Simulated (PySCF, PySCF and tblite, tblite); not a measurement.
# C₃H₈BNO₂: a scan of ring puckering, part 3 of 4

PySCF and tblite. Atoms count from 0. Earlier steps stand in the parts before.

## Step 15: Shieldings, coordinate held at 29.2: BP86/pcSseg-1 in acetone

The job: settings as JSON, then the geometry in Å.

```
{"job": {"kind": "nmr", "xc": "BP86", "basis": "pcSseg-1", "solvent": "acetone", "every": 1, "pop": false}, "charge": 0, "multiplicity": 1}
O      2.182894     1.383486    -0.795545
B      1.569826     0.411750    -0.093168
O      2.244665    -0.251046     0.878798
C      0.037987     0.049265    -0.386939
C     -1.066861     0.739121     0.446030
C     -1.761241    -0.620371     0.364466
N     -0.424662    -1.209413     0.285492
H      3.089666     1.543609    -0.528721
H      1.710399    -0.917776     1.315558
H     -0.231038     0.077578    -1.450074
H     -1.565501     1.599160     0.006117
H     -0.729254     0.963053     1.452551
H     -2.354874    -0.721459    -0.551976
H     -2.346972    -0.957498     1.224052
H     -0.347950    -2.058270    -0.272210
```

The program printed:

```text
coarse grid: 12544 points
cycle   1  E = -348.9505581472  dE =  8.892e-01  |g| = 1.048e+00  |ddm| = 3.413e+00
cycle   2  E = -348.5305472324  dE =  4.200e-01  |g| = 1.824e+00  |ddm| = 2.042e+00
cycle   3  E = -349.1499835132  dE = -6.194e-01  |g| = 1.403e-01  |ddm| = 1.400e+00
cycle   4  E = -349.1536067271  dE = -3.623e-03  |g| = 6.254e-02  |ddm| = 1.586e-01
cycle   5  E = -349.1544829950  dE = -8.763e-04  |g| = 1.819e-02  |ddm| = 6.304e-02
cycle   6  E = -349.1545486207  dE = -6.563e-05  |g| = 5.923e-03  |ddm| = 1.751e-02
cycle   7  E = -349.1545542781  dE = -5.657e-06  |g| = 2.241e-03  |ddm| = 4.783e-03
final grid: 121216 points
cycle   8  E = -349.2346119071  dE = -7.263e-05  |g| = 9.325e-03  |ddm| = 3.230e-02
cycle   9  E = -349.2345676934  dE =  4.421e-05  |g| = 1.740e-02  |ddm| = 1.841e-02
cycle  10  E = -349.2346303101  dE = -6.262e-05  |g| = 1.205e-03  |ddm| = 1.156e-02
cycle  11  E = -349.2346305938  dE = -2.837e-07  |g| = 4.665e-04  |ddm| = 1.053e-03
cycle  12  E = -349.2346306310  dE = -3.728e-08  |g| = 1.290e-04  |ddm| = 3.586e-04
cycle  13  E = -349.2346306337  dE = -2.637e-09  |g| = 3.896e-05  |ddm| = 1.004e-04
cycle  14  E = -349.2346306340  dE = -2.743e-10  |g| = 4.917e-06  |ddm| = 2.929e-05
converged SCF energy = -349.2346306340

GIAO shielding tensors (ppm)
atom      isotropic    diamagn.    paramagn.     s11        s22        s33       span
  0 O      224.408     385.982    -161.574    123.812    260.106    289.304    165.492
  1 B       68.154     194.492    -126.338     53.355     59.986     91.120     37.766
  2 O      205.856     390.492    -184.636     77.447    246.425    293.697    216.250
  3 C      124.426     253.463    -129.037     89.486    126.423    157.370     67.884
  4 C      150.557     249.303     -98.746    130.762    156.782    164.128     33.366
  5 C      126.692     250.257    -123.565     98.837    127.045    154.194     55.357
  6 N      208.504     320.775    -112.271    163.020    217.421    245.070     82.051
  7 H       27.038      28.496      -1.457     21.061     22.684     37.369     16.308
  8 H       25.512      33.418      -7.906     18.107     25.699     32.730     14.623
  9 H       28.170      33.143      -4.973     26.134     27.673     30.702      4.568
 10 H       29.917      30.345      -0.428     26.229     27.275     36.248     10.019
 11 H       29.495      31.571      -2.075     27.036     28.660     32.790      5.754
 12 H       27.774      30.477      -2.703     25.120     26.273     31.927      6.807
 13 H       28.339      29.603      -1.264     24.190     25.421     35.407     11.217
 14 H       30.632      33.381      -2.749     24.756     26.557     40.584     15.828
```

Wall time 13 s (1 thread of AMD EPYC 7B13, shared host); peak memory 0.7 GiB.

In short: HOMO -5.49 eV, LUMO 0.15 eV; dipole 1.27 D.

## Step 16: Couplings, coordinate held at -33.9: B3LYP/6-31G*+pcJ-1

The job: settings as JSON, then the geometry in Å.

```
{"job": {"kind": "j", "xc": "B3LYP", "basis": {"default": "6-31G*", "H": "pcJ-1"}, "nuclei": ["H"], "every": 2, "pop": false}, "charge": 0, "multiplicity": 1}
O      1.987864     1.520998     0.244952
B      1.434989     0.295540     0.175818
O      2.048199    -0.763932     0.756776
C      0.074173     0.080274    -0.638990
C     -1.231439     0.725262    -0.151668
C     -1.205953    -0.449334     0.823139
N     -0.580879    -1.265449    -0.245353
H      2.817640     1.547695     0.723963
H      1.557701    -1.583173     0.654415
H      0.258859     0.160730    -1.717215
H     -2.032351     0.637124    -0.880641
H     -1.188706     1.741202     0.244235
H     -2.153443    -0.833874     1.213217
H     -0.500741    -0.304229     1.636425
H     -1.287081    -1.488145    -0.940825
```

The program printed:

```text
coarse grid: 12544 points
cycle   1  E = -349.1324780265  dE =  1.036e+00  |g| = 9.511e-01  |ddm| = 3.344e+00
cycle   2  E = -348.9641689046  dE =  1.683e-01  |g| = 1.351e+00  |ddm| = 1.748e+00
cycle   3  E = -349.3056211826  dE = -3.415e-01  |g| = 9.133e-02  |ddm| = 1.061e+00
cycle   4  E = -349.3072293404  dE = -1.608e-03  |g| = 4.031e-02  |ddm| = 1.181e-01
cycle   5  E = -349.3076068776  dE = -3.775e-04  |g| = 9.544e-03  |ddm| = 4.396e-02
cycle   6  E = -349.3076244329  dE = -1.756e-05  |g| = 3.251e-03  |ddm| = 9.426e-03
cycle   7  E = -349.3076263267  dE = -1.894e-06  |g| = 9.280e-04  |ddm| = 2.818e-03
final grid: 121216 points
cycle   8  E = -349.2514175960  dE = -5.205e-05  |g| = 7.137e-03  |ddm| = 3.296e-02
cycle   9  E = -349.2514096819  dE =  7.914e-06  |g| = 9.210e-03  |ddm| = 1.463e-02
cycle  10  E = -349.2514303748  dE = -2.069e-05  |g| = 4.503e-04  |ddm| = 8.357e-03
cycle  11  E = -349.2514303983  dE = -2.355e-08  |g| = 3.051e-04  |ddm| = 5.304e-04
cycle  12  E = -349.2514304152  dE = -1.684e-08  |g| = 5.641e-05  |ddm| = 2.327e-04
cycle  13  E = -349.2514304158  dE = -5.635e-10  |g| = 1.731e-05  |ddm| = 5.353e-05
converged SCF energy = -349.2514304158

Indirect spin-spin couplings (Hz)
  i      j    bonds     total        FC       PSO       DSO        SD
  7 H    8 H    4     -1.445    -0.306     1.908    -3.047         -
  7 H    9 H    4     -1.540    -0.867     1.400    -2.073         -
  7 H   10 H    5     -0.529     0.032     1.205    -1.766         -
  7 H   11 H    5     -0.412    -0.003     0.860    -1.268         -
  7 H   12 H    6     -0.461    -0.016     0.945    -1.389         -
  7 H   13 H    6     -0.245    -0.026     0.335    -0.554         -
  7 H   14 H    5      0.367     0.958     1.252    -1.843         -
  8 H    9 H    4     -0.410    -0.196     0.402    -0.616         -
  8 H   10 H    5     -0.311     0.048     0.840    -1.199         -
  8 H   11 H    5     -0.480    -0.101     0.802    -1.181         -
  8 H   13 H    6      0.562     0.017    -1.270     1.814         -
  8 H   14 H    5     -0.428    -0.174     0.586    -0.839         -
  9 H   10 H    3      8.325     8.230     0.044     0.051         -
  9 H   11 H    3      0.207     0.654     1.022    -1.468         -
  9 H   12 H    4      9.187     9.862     1.559    -2.233         -
  9 H   14 H    3      5.803     5.573     0.097     0.133         -
 10 H   11 H    2     -7.938    -7.503     1.936    -2.371         -
 10 H   12 H    3      5.501     5.577     0.316    -0.392         -
 10 H   13 H    3     10.091    11.046     1.861    -2.815         -
 11 H   12 H    3     -0.248     0.252     1.054    -1.553         -
 11 H   13 H    3      3.122     3.125     0.191    -0.194         -
 11 H   14 H    4     -1.802    -1.027     1.512    -2.287         -
 12 H   13 H    2     -8.591    -8.182     1.761    -2.170         -
 12 H   14 H    3      4.815     4.781     0.403    -0.369         -
 13 H   14 H    3     13.955    15.045     2.396    -3.486         -
```

Run time: 16 s. Hardware: 1 thread of AMD EPYC 7B13, shared host; peak memory 0.86 GiB.

Key values: HOMO -6.13 eV, LUMO 0.96 eV; dipole 0.81 D.

## Step 17: Couplings, coordinate held at -7.6: B3LYP/6-31G*+pcJ-1

The job: settings as JSON, then the geometry in Å.

```
{"job": {"kind": "j", "xc": "B3LYP", "basis": {"default": "6-31G*", "H": "pcJ-1"}, "nuclei": ["H"], "every": 2, "pop": false}, "charge": 0, "multiplicity": 1}
O      2.148450     1.519709    -0.218639
B      1.513367     0.362678     0.049079
O      2.076850    -0.562657     0.860761
C      0.065832     0.064326    -0.586064
C     -1.136492     0.773874     0.077037
C     -1.476260    -0.582198     0.702389
N     -0.436935    -1.260088    -0.098781
H      3.000086     1.602958     0.213373
H      1.510615    -1.334068     0.962135
H      0.071510     0.159230    -1.675878
H     -1.880063     1.129267    -0.633351
H     -0.890888     1.573538     0.771223
H     -2.496304    -0.942220     0.551183
H     -1.231445    -0.651623     1.765252
H     -0.831239    -1.821534    -0.845288
```

The program printed:

```text
coarse grid: 12544 points
cycle   1  E = -349.1471083024  dE =  1.008e+00  |g| = 9.561e-01  |ddm| = 3.377e+00
cycle   2  E = -348.9802605082  dE =  1.668e-01  |g| = 1.352e+00  |ddm| = 1.755e+00
cycle   3  E = -349.3224827788  dE = -3.422e-01  |g| = 9.150e-02  |ddm| = 1.057e+00
cycle   4  E = -349.3241055821  dE = -1.623e-03  |g| = 3.990e-02  |ddm| = 1.175e-01
cycle   5  E = -349.3244599325  dE = -3.544e-04  |g| = 1.079e-02  |ddm| = 4.304e-02
cycle   6  E = -349.3244813343  dE = -2.140e-05  |g| = 3.802e-03  |ddm| = 1.040e-02
cycle   7  E = -349.3244840152  dE = -2.681e-06  |g| = 8.564e-04  |ddm| = 3.170e-03
final grid: 121216 points
cycle   8  E = -349.2679927301  dE = -5.199e-05  |g| = 7.117e-03  |ddm| = 3.124e-02
cycle   9  E = -349.2679857986  dE =  6.931e-06  |g| = 8.973e-03  |ddm| = 1.415e-02
cycle  10  E = -349.2680053562  dE = -1.956e-05  |g| = 3.243e-04  |ddm| = 7.938e-03
cycle  11  E = -349.2680053748  dE = -1.861e-08  |g| = 1.647e-04  |ddm| = 4.152e-04
cycle  12  E = -349.2680053789  dE = -4.173e-09  |g| = 8.087e-05  |ddm| = 1.676e-04
cycle  13  E = -349.2680053801  dE = -1.195e-09  |g| = 1.130e-05  |ddm| = 6.113e-05
cycle  14  E = -349.2680053802  dE = -2.615e-11  |g| = 2.977e-06  |ddm| = 1.183e-05
converged SCF energy = -349.2680053802

Indirect spin-spin couplings (Hz)
  i      j    bonds     total        FC       PSO       DSO        SD
  7 H    8 H    4     -1.489    -0.352     1.896    -3.033         -
  7 H    9 H    4     -1.533    -0.836     1.462    -2.160         -
  7 H   10 H    5     -0.294     0.214     1.100    -1.608         -
  7 H   11 H    5     -0.237     0.089     0.661    -0.987         -
  7 H   12 H    6     -0.441     0.010     0.966    -1.416         -
  7 H   13 H    6     -0.342    -0.040     0.588    -0.890         -
  8 H    9 H    4     -0.253     0.127     0.733    -1.114         -
  8 H   10 H    5     -0.273     0.137     0.918    -1.329         -
  8 H   11 H    5     -0.189    -0.018     0.315    -0.485         -
  8 H   13 H    6      0.552     0.031    -1.195     1.716         -
  9 H   10 H    3     13.893    13.651    -0.136     0.378         -
  9 H   11 H    3      4.173     4.760     1.335    -1.923         -
  9 H   12 H    4      0.238     0.729     0.961    -1.452         -
  9 H   13 H    4     -1.937    -1.123     1.583    -2.398         -
  9 H   14 H    3     11.301    10.964    -0.023     0.359         -
 10 H   11 H    2    -11.514   -11.120     1.939    -2.333         -
 10 H   12 H    3     11.390    11.297     0.078     0.015         -
 10 H   13 H    3      9.458    10.270     1.656    -2.469         -
 10 H   14 H    4     -0.804    -0.472     0.466    -0.798         -
 11 H   12 H    3      3.172     3.824     1.376    -2.028         -
 11 H   13 H    3      8.881     8.735    -0.022     0.167         -
 11 H   14 H    4     -1.573    -0.683     1.768    -2.658         -
 12 H   13 H    2    -10.496   -10.055     1.844    -2.285         -
 12 H   14 H    3     11.234    11.035     0.154     0.045         -
 13 H   14 H    3      8.753     9.685     2.106    -3.038         -
```

Wall time 15 s (1 thread of AMD EPYC 7B13, shared host); peak memory 0.94 GiB.

Key values: HOMO -6.04 eV, LUMO 0.90 eV; dipole 1.36 D.

## Step 18: Couplings, coordinate held at 22.8: B3LYP/6-31G*+pcJ-1

The job: settings as JSON, then the geometry in Å.

```
{"job": {"kind": "j", "xc": "B3LYP", "basis": {"default": "6-31G*", "H": "pcJ-1"}, "nuclei": ["H"], "every": 2, "pop": false}, "charge": 0, "multiplicity": 1}
O      2.196261     1.417942    -0.706542
B      1.571119     0.408888    -0.070737
O      2.218443    -0.298997     0.887450
C      0.048922     0.050258    -0.420450
C     -1.074063     0.751196     0.380788
C     -1.733469    -0.628546     0.430550
N     -0.412803    -1.219624     0.208241
H      3.094117     1.569811    -0.406812
H      1.668535    -0.986674     1.270643
H     -0.178659     0.098547    -1.493223
H     -1.614099     1.548829    -0.121640
H     -0.733721     1.084350     1.356762
H     -2.441212    -0.776613    -0.394182
H     -2.198884    -0.939222     1.369490
H     -0.390810    -2.041366    -0.389814
```

The program printed:

```text
coarse grid: 12544 points
cycle   1  E = -349.1487141233  dE =  1.029e+00  |g| = 9.555e-01  |ddm| = 3.369e+00
cycle   2  E = -348.9803692276  dE =  1.683e-01  |g| = 1.354e+00  |ddm| = 1.742e+00
cycle   3  E = -349.3241959333  dE = -3.438e-01  |g| = 8.712e-02  |ddm| = 1.047e+00
cycle   4  E = -349.3256779230  dE = -1.482e-03  |g| = 3.780e-02  |ddm| = 1.137e-01
cycle   5  E = -349.3260054424  dE = -3.275e-04  |g| = 9.989e-03  |ddm| = 4.223e-02
cycle   6  E = -349.3260254664  dE = -2.002e-05  |g| = 3.025e-03  |ddm| = 1.000e-02
cycle   7  E = -349.3260271194  dE = -1.653e-06  |g| = 9.281e-04  |ddm| = 2.672e-03
final grid: 121216 points
cycle   8  E = -349.2693966848  dE = -4.649e-05  |g| = 7.033e-03  |ddm| = 2.574e-02
cycle   9  E = -349.2693890786  dE =  7.606e-06  |g| = 9.070e-03  |ddm| = 1.437e-02
cycle  10  E = -349.2694090206  dE = -1.994e-05  |g| = 5.074e-04  |ddm| = 8.184e-03
cycle  11  E = -349.2694090565  dE = -3.590e-08  |g| = 3.058e-04  |ddm| = 5.983e-04
cycle  12  E = -349.2694090739  dE = -1.740e-08  |g| = 5.592e-05  |ddm| = 2.447e-04
cycle  13  E = -349.2694090745  dE = -5.944e-10  |g| = 1.603e-05  |ddm| = 5.690e-05
converged SCF energy = -349.2694090745

Indirect spin-spin couplings (Hz)
  i      j    bonds     total        FC       PSO       DSO        SD
  7 H    8 H    4     -1.485    -0.333     1.912    -3.065         -
  7 H    9 H    4     -1.398    -0.689     1.495    -2.204         -
  7 H   10 H    5     -0.374     0.064     0.922    -1.360         -
  7 H   12 H    6     -0.408     0.012     0.935    -1.356         -
  7 H   13 H    6     -0.160     0.228     0.846    -1.234         -
  7 H   14 H    5     -0.462     0.024     0.976    -1.462         -
  8 H   10 H    5     -0.373     0.008     0.839    -1.220         -
  8 H   11 H    5      0.325     0.068    -0.634     0.891         -
  8 H   12 H    6     -0.443    -0.172     0.673    -0.944         -
  8 H   14 H    5      0.342     0.104    -0.388     0.625         -
  9 H   10 H    3      8.187     7.995    -0.014     0.205         -
  9 H   11 H    3     10.196    10.996     1.746    -2.546         -
  9 H   12 H    4     -0.230    -0.383    -0.440     0.593         -
  9 H   13 H    4     -1.831    -1.060     1.512    -2.283         -
  9 H   14 H    3      7.875     7.748     0.213    -0.087         -
 10 H   11 H    2    -10.352    -9.929     1.964    -2.388         -
 10 H   12 H    3      7.400     7.332     0.133    -0.066         -
 10 H   13 H    3      0.817     1.409     1.265    -1.858         -
 10 H   14 H    4      5.598     6.317     1.624    -2.343         -
 11 H   12 H    3      9.327    10.199     1.794    -2.665         -
 11 H   13 H    3      7.780     7.728     0.112    -0.060         -
 11 H   14 H    4     -1.983    -1.120     1.889    -2.752         -
 12 H   13 H    2     -6.179    -5.710     1.888    -2.357         -
 12 H   14 H    3      8.956     8.924     0.325    -0.292         -
 13 H   14 H    3      0.192     0.836     1.475    -2.119         -
```

Wall time 16 s (1 thread of AMD EPYC 7B13, shared host); peak memory 0.86 GiB.

Key values: HOMO -6.29 eV, LUMO 1.16 eV; dipole 1.03 D.

## Step 19: Couplings, coordinate held at -22.1: B3LYP/6-31G*+pcJ-1

The job: settings as JSON, then the geometry in Å.

```
{"job": {"kind": "j", "xc": "B3LYP", "basis": {"default": "6-31G*", "H": "pcJ-1"}, "nuclei": ["H"], "every": 2, "pop": false}, "charge": 0, "multiplicity": 1}
O      2.052519     1.532855     0.047027
B      1.462191     0.324602     0.116869
O      2.042593    -0.683332     0.810459
C      0.066863     0.064491    -0.637603
C     -1.184189     0.755018    -0.059153
C     -1.316429    -0.515028     0.781779
N     -0.498701    -1.266520    -0.200718
H      2.885009     1.586473     0.519121
H      1.518284    -1.488700     0.786565
H      0.180343     0.157673    -1.722165
H     -1.981699     0.851551    -0.793700
H     -1.041610     1.699903     0.461156
H     -2.316802    -0.910736     0.965939
H     -0.767958    -0.448413     1.721960
H     -1.100202    -1.638540    -0.930202
```

The program printed:

```text
coarse grid: 12544 points
cycle   1  E = -349.1444594981  dE =  1.018e+00  |g| = 9.533e-01  |ddm| = 3.357e+00
cycle   2  E = -348.9763308942  dE =  1.681e-01  |g| = 1.352e+00  |ddm| = 1.757e+00
cycle   3  E = -349.3187683496  dE = -3.424e-01  |g| = 9.149e-02  |ddm| = 1.063e+00
cycle   4  E = -349.3203820797  dE = -1.614e-03  |g| = 4.029e-02  |ddm| = 1.184e-01
cycle   5  E = -349.3207506812  dE = -3.686e-04  |g| = 1.012e-02  |ddm| = 4.377e-02
cycle   6  E = -349.3207695964  dE = -1.892e-05  |g| = 3.665e-03  |ddm| = 9.969e-03
cycle   7  E = -349.3207720573  dE = -2.461e-06  |g| = 8.667e-04  |ddm| = 3.100e-03
final grid: 121216 points
cycle   8  E = -349.2647538457  dE = -4.997e-05  |g| = 7.205e-03  |ddm| = 2.930e-02
cycle   9  E = -349.2647465740  dE =  7.272e-06  |g| = 9.110e-03  |ddm| = 1.439e-02
cycle  10  E = -349.2647668832  dE = -2.031e-05  |g| = 4.271e-04  |ddm| = 8.134e-03
cycle  11  E = -349.2647669107  dE = -2.749e-08  |g| = 2.490e-04  |ddm| = 5.398e-04
cycle  12  E = -349.2647669214  dE = -1.067e-08  |g| = 7.230e-05  |ddm| = 2.089e-04
cycle  13  E = -349.2647669223  dE = -9.620e-10  |g| = 1.287e-05  |ddm| = 5.943e-05
converged SCF energy = -349.2647669223

Indirect spin-spin couplings (Hz)
  i      j    bonds     total        FC       PSO       DSO        SD
  7 H    8 H    4     -1.468    -0.331     1.900    -3.037         -
  7 H    9 H    4     -1.552    -0.868     1.430    -2.114         -
  7 H   10 H    5     -0.440     0.102     1.172    -1.714         -
  7 H   11 H    5     -0.361     0.011     0.775    -1.146         -
  7 H   12 H    6     -0.483    -0.031     0.960    -1.411         -
  7 H   13 H    6     -0.285    -0.038     0.425    -0.672         -
  7 H   14 H    5      0.370     0.952     1.227    -1.808         -
  8 H    9 H    4     -0.397    -0.103     0.565    -0.860         -
  8 H   10 H    5     -0.259     0.129     0.893    -1.282         -
  8 H   11 H    5     -0.413    -0.096     0.650    -0.967         -
  8 H   13 H    6      0.645     0.040    -1.383     1.987         -
  8 H   14 H    5     -0.308    -0.106     0.504    -0.707         -
  9 H   10 H    3     11.148    10.983    -0.043     0.208         -
  9 H   11 H    3      1.290     1.784     1.140    -1.634         -
  9 H   12 H    4      4.537     5.158     1.362    -1.983         -
  9 H   13 H    4     -1.932    -1.142     1.545    -2.335         -
  9 H   14 H    3      8.881     8.587     0.014     0.280         -
 10 H   11 H    2     -9.685    -9.262     1.943    -2.366         -
 10 H   12 H    3      8.213     8.202     0.199    -0.189         -
 10 H   13 H    3     11.130    12.035     1.791    -2.696         -
 10 H   14 H    4     -0.380    -0.476    -0.434     0.530         -
 11 H   12 H    3      0.577     1.136     1.187    -1.746         -
 11 H   13 H    3      5.655     5.569     0.067     0.019         -
 11 H   14 H    4     -1.812    -0.973     1.620    -2.460         -
 12 H   13 H    2     -9.824    -9.381     1.818    -2.260         -
 12 H   14 H    3      7.870     7.735     0.240    -0.106         -
 13 H   14 H    3     12.639    13.678     2.318    -3.356         -
```

It took 15 s on 1 thread of AMD EPYC 7B13, shared host; peak memory 0.86 GiB.

This run: HOMO -6.12 eV, LUMO 0.90 eV; dipole 1.12 D.

(Part 3 of 4 ends here.)
